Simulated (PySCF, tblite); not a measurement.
# C2H14B5N5OS, an adsorbate on a surface model (BN two rings, N edge): infrared bands, NMR shifts, interaction energy and core binding energies, part 4 of 4

tblite 0.8.0 and PySCF 2.14.0. Atoms count from 0, parts from 1. The steps go on from the part before.

## (8) Counterpoise and decomposition: minimum 2 of the search, PBE0-D3(BJ)/def2-SVP

Job settings and geometry (Å):

```
{"job": {"kind": "inter", "xc": "PBE0", "basis": "def2-SVP", "disp": "d3bj"}, "charge": 0, "multiplicity": 1, "parts": [{"atoms": "0-18", "charge": 0, "multiplicity": 1}, {"atoms": "19-27", "charge": 0, "multiplicity": 1}]}
B     -1.878611     1.372729    -0.688754
N     -0.858060     1.624509     0.241985
B      0.183008     0.684553     0.528645
N      1.200850     0.968522     1.484784
B      2.234269     0.054915     1.786232
N      2.219223    -1.174706     1.075664
B      1.243595    -1.517506     0.113802
N      0.194609    -0.576483    -0.172047
B     -0.827735    -0.861784    -1.124287
N     -1.832304     0.117984    -1.373156
S     -3.100153    -0.242762    -2.494389
H     -2.731336     2.143397    -0.914174
H     -0.858869     2.504625     0.734864
H      1.176205     1.856646     1.962060
H      3.062352     0.301694     2.579943
H      2.951326    -1.841909     1.264167
H      1.289996    -2.546789    -0.445313
H     -0.856055    -1.874075    -1.713035
H     -2.468124     0.125775    -3.622910
C     -5.346083    -3.518323    -2.397331
C     -4.107951    -3.829101    -3.232197
O     -3.967493    -2.962959    -4.332955
H     -5.264650    -2.523618    -1.963556
H     -5.448795    -4.244623    -1.596144
H     -6.233641    -3.554222    -3.023887
H     -4.179040    -4.833025    -3.658652
H     -3.212480    -3.781988    -2.595256
H     -3.917291    -2.060343    -3.991887
```

With the program's defaults for keys left out, this is: PBE0-D3(BJ)/def2-SVP interaction energy, counterpoise and uncorrected, gas phase.

Standard output:

```text
part 1, own basis, geometry of the cluster
coarse grid: 17328 points
cycle   1  E = -800.2397626454  dE =  1.796e+00  |g| = 6.097e-01  |ddm| = 5.011e+00
cycle   2  E = -800.2012672921  dE =  3.850e-02  |g| = 7.542e-01  |ddm| = 1.163e+00
cycle   3  E = -800.3275854006  dE = -1.263e-01  |g| = 7.249e-02  |ddm| = 6.578e-01
cycle   4  E = -800.3287600369  dE = -1.175e-03  |g| = 2.739e-02  |ddm| = 9.453e-02
cycle   5  E = -800.3289206421  dE = -1.606e-04  |g| = 9.907e-03  |ddm| = 3.005e-02
cycle   6  E = -800.3289418285  dE = -2.119e-05  |g| = 2.605e-03  |ddm| = 9.730e-03
cycle   7  E = -800.3289434075  dE = -1.579e-06  |g| = 6.101e-04  |ddm| = 2.854e-03
final grid: 165728 points
cycle   8  E = -800.4038041905  dE = -4.537e-05  |g| = 1.054e-02  |ddm| = 3.803e-02
cycle   9  E = -800.4037811083  dE =  2.308e-05  |g| = 1.480e-02  |ddm| = 2.169e-02
cycle  10  E = -800.4038298378  dE = -4.873e-05  |g| = 1.206e-03  |ddm| = 1.235e-02
cycle  11  E = -800.4038301595  dE = -3.217e-07  |g| = 3.534e-04  |ddm| = 1.266e-03
cycle  12  E = -800.4038301850  dE = -2.557e-08  |g| = 1.097e-04  |ddm| = 3.488e-04
cycle  13  E = -800.4038301879  dE = -2.871e-09  |g| = 1.670e-05  |ddm| = 1.170e-04
cycle  14  E = -800.4038301879  dE = -5.139e-11  |g| = 8.064e-06  |ddm| = 2.275e-05
converged SCF energy = -800.4038301879

part 2, own basis, geometry of the cluster
coarse grid: 6984 points
cycle   1  E = -154.6430527540  dE =  1.532e-01  |g| = 5.976e-01  |ddm| = 2.707e+00
cycle   2  E = -154.5945233683  dE =  4.853e-02  |g| = 7.934e-01  |ddm| = 1.252e+00
cycle   3  E = -154.7132489228  dE = -1.187e-01  |g| = 5.910e-02  |ddm| = 7.726e-01
cycle   4  E = -154.7138957358  dE = -6.468e-04  |g| = 2.354e-02  |ddm| = 6.432e-02
cycle   5  E = -154.7140320300  dE = -1.363e-04  |g| = 3.447e-03  |ddm| = 2.278e-02
cycle   6  E = -154.7140346638  dE = -2.634e-06  |g| = 3.563e-04  |ddm| = 3.433e-03
final grid: 65856 points
cycle   7  E = -154.7414920175  dE = -1.563e-05  |g| = 7.732e-03  |ddm| = 1.753e-02
cycle   8  E = -154.7414828533  dE =  9.164e-06  |g| = 1.033e-02  |ddm| = 1.351e-02
cycle   9  E = -154.7415050342  dE = -2.218e-05  |g| = 6.854e-04  |ddm| = 7.779e-03
cycle  10  E = -154.7415051344  dE = -1.002e-07  |g| = 1.008e-04  |ddm| = 7.174e-04
cycle  11  E = -154.7415051365  dE = -2.148e-09  |g| = 1.128e-05  |ddm| = 8.818e-05
cycle  12  E = -154.7415051366  dE = -3.035e-11  |g| = 1.741e-06  |ddm| = 1.370e-05
converged SCF energy = -154.7415051366

part 1, own basis, relaxed alone: E = -800.4038896365 (as before)

part 2, own basis, relaxed alone: E = -154.7415375605 (as before)

cluster
final grid: 231584 points
cycle   1  E = -955.1481764624  dE = -4.850e-03  |g| = 2.427e-02  |ddm| = 3.661e-01
cycle   2  E = -955.1481099353  dE =  6.653e-05  |g| = 3.282e-02  |ddm| = 6.937e-02
cycle   3  E = -955.1483738689  dE = -2.639e-04  |g| = 5.896e-03  |ddm| = 3.399e-02
cycle   4  E = -955.1483815452  dE = -7.676e-06  |g| = 1.275e-03  |ddm| = 5.899e-03
cycle   5  E = -955.1483818962  dE = -3.511e-07  |g| = 6.806e-04  |ddm| = 2.004e-03
cycle   6  E = -955.1483820006  dE = -1.044e-07  |g| = 1.239e-04  |ddm| = 7.150e-04
cycle   7  E = -955.1483820043  dE = -3.690e-09  |g| = 3.795e-05  |ddm| = 1.548e-04
cycle   8  E = -955.1483820047  dE = -3.724e-10  |g| = 1.211e-05  |ddm| = 5.034e-05
converged SCF energy = -955.1483820047

part 1 in the basis of the cluster
final grid: 231584 points
cycle   1  E = -800.4054580101  dE = -1.628e-03  |g| = 6.261e-03  |ddm| = 1.739e-01
cycle   2  E = -800.4054819553  dE = -2.395e-05  |g| = 4.140e-03  |ddm| = 2.071e-02
cycle   3  E = -800.4054856671  dE = -3.712e-06  |g| = 2.389e-03  |ddm| = 6.656e-03
cycle   4  E = -800.4054869205  dE = -1.253e-06  |g| = 8.363e-04  |ddm| = 2.417e-03
cycle   5  E = -800.4054870865  dE = -1.660e-07  |g| = 7.106e-05  |ddm| = 9.831e-04
cycle   6  E = -800.4054870880  dE = -1.481e-09  |g| = 1.660e-05  |ddm| = 1.052e-04
cycle   7  E = -800.4054870881  dE = -7.299e-11  |g| = 7.862e-06  |ddm| = 2.705e-05
converged SCF energy = -800.4054870881

part 2 in the basis of the cluster
final grid: 231584 points
cycle   1  E = -154.7422731682  dE = -7.739e-04  |g| = 3.397e-03  |ddm| = 1.660e-01
cycle   2  E = -154.7422761119  dE = -2.944e-06  |g| = 3.327e-03  |ddm| = 9.989e-03
cycle   3  E = -154.7422780553  dE = -1.943e-06  |g| = 7.655e-04  |ddm| = 3.184e-03
cycle   4  E = -154.7422781639  dE = -1.086e-07  |g| = 1.538e-04  |ddm| = 7.041e-04
cycle   5  E = -154.7422781699  dE = -5.977e-09  |g| = 2.114e-05  |ddm| = 1.563e-04
cycle   6  E = -154.7422781700  dE = -1.112e-10  |g| = 2.622e-06  |ddm| = 2.207e-05
converged SCF energy = -154.7422781700

Interaction energy (kcal/mol)
  counterpoise       -2.009
  uncorrected        -3.538
  dispersion part    -1.622
  deformation         0.053
  binding            -1.957

Decomposition of the uncorrected value (kcal/mol)
  electrostatic      -1.630
  Pauli               2.887
  orbital            -3.172
  dispersion         -1.622

Charge of each part in the cluster: 0.009 -0.009
```

Wall time 76 s (1 thread of Arm Neoverse V2, shared host); peak memory 1.1 GiB.

Counterpoise interaction energy: -2.01 kcal/mol.

## (9) NMR shieldings: minimum 2 of the search, PBE0/pcSseg-1

Settings changed since step 8:

```diff
@@ -1,2 +1,2 @@
-{"job": {"kind": "inter", "xc": "PBE0", "basis": "def2-SVP", "disp": "d3bj"}, "charge": 0, "multiplicity": 1, "parts": [{"atoms": "0-18", "charge": 0, "multiplicity": 1}, {"atoms": "19-27", "charge": 0, "multiplicity": 1}]}
+{"job": {"kind": "nmr", "xc": "PBE0", "basis": "pcSseg-1", "pop": false}, "charge": 0, "multiplicity": 1, "parts": [{"atoms": "0-18", "charge": 0, "multiplicity": 1}, {"atoms": "19-27", "charge": 0, "multiplicity": 1}]}
 B     -1.878611     1.372729    -0.688754
```

Method: GIAO PBE0/pcSseg-1 NMR shielding, non-relativistic, gas phase.

Standard output:

```text
coarse grid: 24304 points
cycle   1  E = -955.3617167365  dE =  2.059e+00  |g| = 8.701e-01  |ddm| = 4.685e+00
cycle   2  E = -955.2634927219  dE =  9.822e-02  |g| = 1.146e+00  |ddm| = 1.469e+00
cycle   3  E = -955.5202923075  dE = -2.568e-01  |g| = 9.785e-02  |ddm| = 9.020e-01
cycle   4  E = -955.5220503918  dE = -1.758e-03  |g| = 4.138e-02  |ddm| = 1.006e-01
cycle   5  E = -955.5224201363  dE = -3.697e-04  |g| = 9.900e-03  |ddm| = 3.408e-02
cycle   6  E = -955.5224391354  dE = -1.900e-05  |g| = 3.664e-03  |ddm| = 8.945e-03
cycle   7  E = -955.5224417890  dE = -2.654e-06  |g| = 7.602e-04  |ddm| = 2.688e-03
final grid: 231584 points
cycle   8  E = -955.5980658253  dE = -7.805e-05  |g| = 1.367e-02  |ddm| = 3.882e-02
cycle   9  E = -955.5980323795  dE =  3.345e-05  |g| = 1.885e-02  |ddm| = 2.281e-02
cycle  10  E = -955.5981054483  dE = -7.307e-05  |g| = 1.460e-03  |ddm| = 1.309e-02
cycle  11  E = -955.5981058876  dE = -4.393e-07  |g| = 4.276e-04  |ddm| = 1.352e-03
cycle  12  E = -955.5981059214  dE = -3.383e-08  |g| = 1.724e-04  |ddm| = 3.771e-04
cycle  13  E = -955.5981059277  dE = -6.301e-09  |g| = 3.237e-05  |ddm| = 1.406e-04
cycle  14  E = -955.5981059279  dE = -2.046e-10  |g| = 1.152e-05  |ddm| = 2.955e-05
converged SCF energy = -955.5981059279

GIAO shielding tensors (ppm)
atom      isotropic    diamagn.    paramagn.     s11        s22        s33       span
  0 B       68.603     198.087    -129.483     45.480     61.207     99.123     53.643
  1 N      138.161     329.273    -191.112     31.751    168.673    214.060    182.309
  2 B       78.747     198.781    -120.033     58.625     67.915    109.702     51.076
  3 N      141.486     327.957    -186.471     34.023    168.407    222.028    188.005
  4 B       72.725     196.657    -123.932     45.365     58.468    114.341     68.976
  5 N      122.510     324.999    -202.489    -20.545    153.829    234.245    254.790
  6 B       68.164     198.221    -130.058     42.339     54.905    107.247     64.908
  7 N      101.602     334.076    -232.474      7.287     25.318    272.201    264.913
  8 B       63.366     199.888    -136.522     46.685     52.014     91.399     44.714
  9 N      149.825     330.183    -180.358      1.505    206.042    241.930    240.425
 10 S      328.735    1055.153    -726.419    -56.626    284.099    758.732    815.358
 11 H       26.631      31.006      -4.375     22.938     27.739     29.215      6.276
 12 H       26.782      33.357      -6.575     21.116     27.455     31.775     10.659
 13 H       26.803      32.799      -5.995     21.180     27.614     31.616     10.436
 14 H       26.944      28.973      -2.030     23.978     27.264     29.588      5.610
 15 H       25.753      29.157      -3.404     21.304     25.478     30.479      9.175
 16 H       26.618      32.546      -5.928     23.271     28.030     28.552      5.281
 17 H       26.208      34.962      -8.753     21.969     26.662     29.994      8.025
 18 H       25.679      29.922      -4.243     19.502     23.997     33.540     14.038
 19 C      165.290     247.804     -82.514    147.778    162.567    185.525     37.747
 20 C      124.742     249.099    -124.358     95.939    113.590    164.696     68.757
 21 O      285.598     386.720    -101.122    239.845    291.488    325.461     85.616
 22 H       30.260      33.280      -3.020     25.588     30.095     35.098      9.510
 23 H       30.751      28.497       2.254     27.479     27.497     37.278      9.799
 24 H       30.387      23.333       7.054     27.192     27.806     36.164      8.972
 25 H       27.905      27.364       0.541     23.506     27.231     32.977      9.471
 26 H       27.345      36.422      -9.077     23.631     26.936     31.468      7.837
 27 H       31.251      34.949      -3.698     21.416     27.201     45.136     23.719

== part 1 alone, relaxed ==
coarse grid: 17328 points
cycle   1  E = -800.6178284347  dE =  1.860e+00  |g| = 6.216e-01  |ddm| = 4.054e+00
cycle   2  E = -800.5781474475  dE =  3.968e-02  |g| = 7.765e-01  |ddm| = 1.003e+00
cycle   3  E = -800.7071127804  dE = -1.290e-01  |g| = 7.371e-02  |ddm| = 5.864e-01
cycle   4  E = -800.7082711802  dE = -1.158e-03  |g| = 2.904e-02  |ddm| = 8.439e-02
cycle   5  E = -800.7084438875  dE = -1.727e-04  |g| = 9.682e-03  |ddm| = 2.580e-02
cycle   6  E = -800.7084623833  dE = -1.850e-05  |g| = 3.186e-03  |ddm| = 8.717e-03
cycle   7  E = -800.7084646039  dE = -2.221e-06  |g| = 6.635e-04  |ddm| = 2.863e-03
final grid: 165728 points
cycle   8  E = -800.7559604184  dE = -5.803e-05  |g| = 1.122e-02  |ddm| = 3.361e-02
cycle   9  E = -800.7559353997  dE =  2.502e-05  |g| = 1.575e-02  |ddm| = 1.979e-02
cycle  10  E = -800.7559875316  dE = -5.213e-05  |g| = 1.262e-03  |ddm| = 1.128e-02
cycle  11  E = -800.7559878511  dE = -3.195e-07  |g| = 4.366e-04  |ddm| = 1.141e-03
cycle  12  E = -800.7559878888  dE = -3.773e-08  |g| = 1.249e-04  |ddm| = 3.493e-04
cycle  13  E = -800.7559878923  dE = -3.517e-09  |g| = 2.192e-05  |ddm| = 1.118e-04
cycle  14  E = -800.7559878924  dE = -1.005e-10  |g| = 8.599e-06  |ddm| = 2.458e-05
converged SCF energy = -800.7559878924

GIAO shielding tensors (ppm)
atom      isotropic    diamagn.    paramagn.     s11        s22        s33       span
  0 B       68.492     196.933    -128.441     46.198     60.238     99.041     52.843
  1 N      138.548     328.181    -189.633     32.592    169.368    213.685    181.093
  2 B       78.752     197.750    -118.998     58.931     67.532    109.793     50.861
  3 N      141.558     327.181    -185.622     34.209    168.620    221.846    187.637
  4 B       72.823     195.950    -123.127     45.157     58.948    114.363     69.205
  5 N      122.658     324.044    -201.386    -20.251    154.358    233.867    254.117
  6 B       68.237     196.938    -128.701     42.790     54.592    107.328     64.538
  7 N      101.769     332.492    -230.723      7.131     25.560    272.617    265.486
  8 B       63.351     197.350    -133.998     45.706     52.930     91.419     45.714
  9 N      147.761     328.221    -180.460     -2.860    199.036    247.107    249.967
 10 S      317.811    1051.435    -733.625    -92.436    275.757    770.112    862.548
 11 H       26.633      30.103      -3.471     23.054     27.952     28.893      5.839
 12 H       26.846      32.732      -5.886     21.239     27.589     31.710     10.470
 13 H       26.829      32.229      -5.401     21.265     27.642     31.579     10.314
 14 H       26.960      28.436      -1.476     24.034     27.338     29.509      5.475
 15 H       25.798      28.386      -2.588     21.423     25.475     30.495      9.071
 16 H       26.649      31.222      -4.573     23.475     28.108     28.365      4.890
 17 H       26.262      31.863      -5.602     22.462     26.868     29.455      6.992
 18 H       25.649      27.779      -2.130     19.618     23.120     34.209     14.590

== part 2 alone, relaxed ==
coarse grid: 6984 points
cycle   1  E = -154.7415048397  dE =  1.695e-01  |g| = 6.091e-01  |ddm| = 2.336e+00
cycle   2  E = -154.6899156512  dE =  5.159e-02  |g| = 8.237e-01  |ddm| = 1.011e+00
cycle   3  E = -154.8110768044  dE = -1.212e-01  |g| = 6.298e-02  |ddm| = 6.274e-01
cycle   4  E = -154.8117728556  dE = -6.961e-04  |g| = 2.474e-02  |ddm| = 5.341e-02
cycle   5  E = -154.8119158392  dE = -1.430e-04  |g| = 3.655e-03  |ddm| = 1.919e-02
cycle   6  E = -154.8119186436  dE = -2.804e-06  |g| = 3.851e-04  |ddm| = 2.881e-03
final grid: 65856 points
cycle   7  E = -154.8401498527  dE = -1.674e-05  |g| = 8.403e-03  |ddm| = 1.444e-02
cycle   8  E = -154.8401390049  dE =  1.085e-05  |g| = 1.135e-02  |ddm| = 1.160e-02
cycle   9  E = -154.8401642108  dE = -2.521e-05  |g| = 8.039e-04  |ddm| = 6.730e-03
cycle  10  E = -154.8401643376  dE = -1.268e-07  |g| = 1.075e-04  |ddm| = 6.334e-04
cycle  11  E = -154.8401643400  dE = -2.437e-09  |g| = 1.325e-05  |ddm| = 8.468e-05
cycle  12  E = -154.8401643400  dE = -3.678e-11  |g| = 2.803e-06  |ddm| = 1.455e-05
converged SCF energy = -154.8401643400

GIAO shielding tensors (ppm)
atom      isotropic    diamagn.    paramagn.     s11        s22        s33       span
  0 C      164.659     249.224     -84.566    146.511    161.798    185.666     39.154
  1 C      123.670     242.671    -119.001     94.479    111.480    165.050     70.571
  2 O      286.212     388.111    -101.899    245.067    289.177    324.393     79.326
  3 H       30.724      30.768      -0.044     27.670     28.905     35.596      7.926
  4 H       30.630      29.934       0.696     27.033     27.791     37.065     10.032
  5 H       30.257      30.059       0.197     27.159     28.134     35.476      8.317
  6 H       27.894      29.046      -1.153     23.456     27.748     32.477      9.021
  7 H       27.663      29.576      -1.913     22.685     27.612     32.692     10.008
  8 H       31.844      32.266      -0.422     23.686     29.519     42.327     18.641
```

Wall time 2.1 min (1 thread of Arm Neoverse V2, shared host); peak memory 1.8 GiB.

In short: δ C20 62.2, C19 21.6, B8 36.7, B6 31.9, H18 6.04, H15 5.96 ppm.

## (10) Side by side

Energies in kcal/mol, with wall time:

| run | counterpoise | BSSE | electrostatic | Pauli | orbital | dispersion | time |
| --- | --- | --- | --- | --- | --- | --- | --- |
| PBE0-D3(BJ)/def2-SVP | -3.50 | 3.48 | -2.67 | 6.12 | -6.01 | -4.42 | 1.9 min |
| minimum 2 of the search, PBE0-D3(BJ)/def2-SVP | -2.01 | 1.53 | -1.63 | 2.89 | -3.17 | -1.62 | 76 s |

## (11) Summary of results

What follows sums up all 4 parts.

```
                                                    quantity                                                                                    value
                                   binding energy (GFN2-xTB)                                                                           -7.56 kcal/mol
                   strongest single infrared mode (GFN2-xTB)                                                                                1426 cm⁻¹
                      13C shifts against TMS (PBE0/pcSseg-1)                                                                           62.7, 22.3 ppm
                       1H shifts against TMS (PBE0/pcSseg-1)  6.11, 6.02, 5.55, 5.13, 5.11, 5.03, 5.01, 4.76, 3.44, 3.20, 1.13, 0.80, 0.70, -0.72 ppm
                 11B shifts against BF3·OEt2 (PBE0/pcSseg-1)                                                         37.3, 32.2, 32.1, 27.7, 21.3 ppm
                      15N shifts against NH3 (PBE0/pcSseg-1)                                                    165.1, 146.1, 130.2, 129.2, 121.3 ppm
                      33S shifts against CS2 (PBE0/pcSseg-1)                                                                                  187 ppm
                      17O shifts against H2O (PBE0/pcSseg-1)                                                                                 54.0 ppm
                             largest proton shift on binding                                                                           H26, -0.85 ppm
     interaction energy, counterpoise (PBE0-D3(BJ)/def2-SVP)                                                                           -3.50 kcal/mol
                                         superposition error                                                                            3.48 kcal/mol
                           binding energy (with deformation)                                                                           -3.45 kcal/mol
             ΔG of binding, 298 K, 1 atm (xTB thermal terms)                                                                            +9.0 kcal/mol
B1s binding energies, SCAN/pcX-2 (standing for 1 of 5 atoms)                                                                             B2 196.27 eV
                            O1s binding energies, SCAN/pcX-2                                                                            O21 538.08 eV
 range of the interaction energy over the runs of this table                                                                  -3.50 to -2.01 kcal/mol
```

In the structure that the search hands on, at its xTB geometry, the leading contact, judged by the atoms' radii, is B2···H27 (inside the van der Waals sum, 2.42 Å). No mode is clearly imaginary at GFN2-xTB; the softest is at -3 cm⁻¹, numerical noise about zero. At PBE0/pcSseg-1: The widest tensor belongs to S10: span 869 ppm, with a paramagnetic part of -737 ppm. On binding (GIAO PBE0/pcSseg-1 NMR shielding, non-relativistic, gas phase), H26 moves most among the protons, 0.85 ppm upfield. Of the attraction, orbital 46 %, dispersion 34 %, electrostatic 20 %; Pauli repulsion takes back 6.12 kcal/mol. The terms sum to the uncorrected energy, so the orbital term holds the superposition error. With harmonic xTB thermal terms the free energy of binding in the gas phase is about +9.0 kcal/mol; soft modes make that rough. The geometry is that of tight binding, not a minimum at this level, so the binding values are rough. The interaction energy runs from -3.50 (PBE0-D3(BJ)/def2-SVP) to -2.01 kcal/mol (minimum 2 of the search, PBE0-D3(BJ)/def2-SVP). A capped cluster stands for the solid here, so long-range fields and strain are missing, and bands or shifts of the capping hydrogens have no counterpart in it.
